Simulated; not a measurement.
**Nudged elastic band run: Si6BO16, charge +1**

Input:

```yaml
crystal:
  lattice:
    - [-4.044, -4.044, 0.0]
    - [4.044, -4.044, 0.0]
    - [0.0, 0.0, 5.238]
  atoms:
    - { symbol: B, position: [0.41619054, 0.41359138, 0.0083718] }
    - { symbol: Si, position: [-1.898e-05, 0.5033414, 0.26758098] }
    - { symbol: O, position: [0.18984049, 0.51319949, 0.00827383] }
    - { symbol: O, position: [0.01472943, 0.20022863, 0.26089077] }
    - { symbol: O, position: [0.80650298, 0.48591373, 0.00529747] }
    - { symbol: O, position: [-0.01433499, 0.80456844, 0.26050602] }
    - { symbol: Si, position: [0.00307652, 0.50107601, 0.74768446] }
    - { symbol: O, position: [0.20367473, 0.5183433, 0.50600172] }
    - { symbol: O, position: [0.01412041, 0.19726172, 0.76186373] }
    - { symbol: O, position: [0.805203, 0.49887286, 0.50845256] }
    - { symbol: O, position: [-0.01118204, 0.80576468, 0.76222488] }
    - { symbol: Si, position: [0.00398409, 0.00165918, 0.01290334] }
    - { symbol: Si, position: [0.49922085, 0.05198573, 0.26777004] }
    - { symbol: O, position: [0.69864732, 0.02061668, 0.02171891] }
    - { symbol: O, position: [0.57208381, 0.63353337, -0.0109007] }
    - { symbol: O, position: [0.3090001, -0.02832672, 0.02579475] }
    - { symbol: O, position: [0.47473746, 0.33528236, 0.25256227] }
    - { symbol: Si, position: [0.00081111, 0.00168564, 0.51096501] }
    - { symbol: Si, position: [0.50258659, 0.01456807, 0.76355801] }
    - { symbol: O, position: [0.69583203, 0.01750483, 0.50602404] }
    - { symbol: O, position: [0.53282201, 0.70760499, 0.75670776] }
    - { symbol: O, position: [0.30931617, -0.02222729, 0.50776811] }
    - { symbol: O, position: [0.46820515, 0.30074255, 0.77980593] }
total_charge: 1
basis:
  ecutwfc: 420.0
kpoints:
  mp_grid: { grid: [2, 2, 2] }
hamiltonian:
  xc: pbesol
  pseudopotentials: { kind: paw, paw: { folder: soft_1 } }
scf:
  occupations: { method: gaussian, width: 0.05 }
  lower_state_search: "off"
neb:
  images: 7
  f_tol: 0.03
  initial_path: idpp
  max_iterations: 26
  final_atoms:
    - { symbol: B, position: [0.5, 0.5, 0.5] }
    - { symbol: Si, position: [0.0, 0.5, 0.25007617] }
    - { symbol: O, position: [0.19672193, 0.5, 0.0] }
    - { symbol: O, position: [0.0, 0.19631122, 0.25134099] }
    - { symbol: O, position: [0.80327807, 0.5, 0.0] }
    - { symbol: O, position: [0.0, 0.80368878, 0.25134099] }
    - { symbol: Si, position: [0.0, 0.5, 0.74992383] }
    - { symbol: O, position: [0.20006801, 0.5, 0.5] }
    - { symbol: O, position: [0.0, 0.19631122, 0.74865901] }
    - { symbol: O, position: [0.79993199, 0.5, 0.5] }
    - { symbol: O, position: [0.0, 0.80368878, 0.74865901] }
    - { symbol: Si, position: [0.0, 0.0, 0.0] }
    - { symbol: Si, position: [0.5, 0.0, 0.24830909] }
    - { symbol: O, position: [0.69529997, 0.0, 0.0] }
    - { symbol: O, position: [0.5, 0.69183341, 0.28454439] }
    - { symbol: O, position: [0.30470003, 0.0, 0.0] }
    - { symbol: O, position: [0.5, 0.30816659, 0.28454439] }
    - { symbol: Si, position: [0.0, 0.0, 0.5] }
    - { symbol: Si, position: [0.5, 0.0, 0.75169091] }
    - { symbol: O, position: [0.69816776, 0.0, 0.5] }
    - { symbol: O, position: [0.5, 0.69183341, 0.71545561] }
    - { symbol: O, position: [0.30183224, 0.0, 0.5] }
    - { symbol: O, position: [0.5, 0.30816659, 0.71545561] }
  order_check: true
```

Run as:

```bash
$ dft run input.yaml --threads 1 --pin off --max-ram 3072MiB --backend cpu --events-out ev --progress --plain --runs-dir out
```

Output, in part (warnings, iteration lines):

```
NEB end point (image 0): max|allowed force component| = 9.993e-3 eV/Å (the criterion of neb.relax_end_points is 1.000e-2)
NEB end point (image 8): max|allowed force component| = 2.869e-2 eV/Å (the criterion of neb.relax_end_points is 1.000e-2)
NEB iter   1: max|band force component| = 4.250e0 eV/Å  barrier→ = 7.2746 eV  barrier← = 3.6699 eV  Δτ_max = 0.1075 Å  (113 SCF iters)
NEB iter   2: max|band force component| = 3.247e0 eV/Å  barrier→ = 6.4951 eV  barrier← = 2.8904 eV  Δτ_max = 0.2000 Å  (72 SCF iters)
NEB iter   3: max|band force component| = 6.099e0 eV/Å  barrier→ = 5.3869 eV  barrier← = 1.7822 eV  Δτ_max = 0.1027 Å  (79 SCF iters)
NEB iter   4: max|band force component| = 3.495e0 eV/Å  barrier→ = 4.7970 eV  barrier← = 1.1923 eV  Δτ_max = 0.1036 Å  (77 SCF iters)
NEB iter   5: max|band force component| = 1.764e0 eV/Å  barrier→ = 4.3823 eV  barrier← = 0.7775 eV  Δτ_max = 0.1956 Å  (71 SCF iters)
NEB iter   6: max|band force component| = 2.098e0 eV/Å  barrier→ = 4.0527 eV  barrier← = 0.4479 eV  Δτ_max = 0.0990 Å  (76 SCF iters)
NEB iter   7: max|band force component| = 1.675e0 eV/Å  barrier→ = 3.9216 eV  barrier← = 0.3168 eV  Δτ_max = 0.1010 Å  (76 SCF iters)
NEB iter   8: max|band force component| = 1.204e0 eV/Å  barrier→ = 3.8033 eV  barrier← = 0.1985 eV  Δτ_max = 0.1008 Å  (74 SCF iters)
[... lines left out ...]
Error: NEB band did not converge after 26 iterations: max|band force component| = 1.62e0 eV/Å (threshold 3.0e-2); raise `neb.max_iterations` in a new run, which can start from the last band evaluated (`neb.initial_path`, with `crystal.atoms` and `neb.final_atoms` set to its first and last images), …
```

It did not converge within its limit. The band didn't meet its force threshold, so its energies are provisional: the largest band force was still 1.62 eV/Å, and over the last iterations the top stayed at 3.71 eV. Limits of this set-up: coarse k mesh, PAW files made for another functional, no spin, though dangling bonds at a vacancy may carry it, a small cell, in which the defect meets its images, charged cell in a uniform background, uncorrected.

Final band (atoms are numbered from 1 in the order of the input):

```json
{"image": "0", "path coordinate (Å)": "0.00", "energy (eV)": "0.00", "B1–O3 (Å)": "1.41", "O15–O21 (Å)": "1.31", "B1–O8 (Å)": "2.94"}
{"image": "1", "path coordinate (Å)": "1.08", "energy (eV)": "2.19", "B1–O3 (Å)": "1.38", "O15–O21 (Å)": "1.32", "B1–O8 (Å)": "2.73"}
{"image": "2", "path coordinate (Å)": "2.15", "energy (eV)": "2.01", "B1–O3 (Å)": "1.36", "O15–O21 (Å)": "1.46", "B1–O8 (Å)": "2.37"}
{"image": "3", "path coordinate (Å)": "3.22", "energy (eV)": "0.80", "B1–O3 (Å)": "1.39", "O15–O21 (Å)": "1.47", "B1–O8 (Å)": "1.46"}
{"image": "4", "path coordinate (Å)": "4.34", "energy (eV)": "0.73", "B1–O3 (Å)": "1.49", "O15–O21 (Å)": "1.40", "B1–O8 (Å)": "1.37"}
{"image": "5", "path coordinate (Å)": "5.33", "energy (eV)": "0.42", "B1–O3 (Å)": "1.68", "O15–O21 (Å)": "2.11", "B1–O8 (Å)": "1.46"}
{"image": "6", "path coordinate (Å)": "6.27", "energy (eV)": "0.48", "B1–O3 (Å)": "2.33", "O15–O21 (Å)": "2.39", "B1–O8 (Å)": "1.41"}
{"image": "7", "path coordinate (Å)": "7.21", "energy (eV)": "3.70", "B1–O3 (Å)": "2.42", "O15–O21 (Å)": "2.59", "B1–O8 (Å)": "1.41"}
{"image": "8", "path coordinate (Å)": "8.15", "energy (eV)": "3.60", "B1–O3 (Å)": "3.14", "O15–O21 (Å)": "2.26", "B1–O8 (Å)": "1.72"}
```

Run time: 24 min on 1 thread of Arm Neoverse V1 (shared host), peak memory 0.78 GiB.
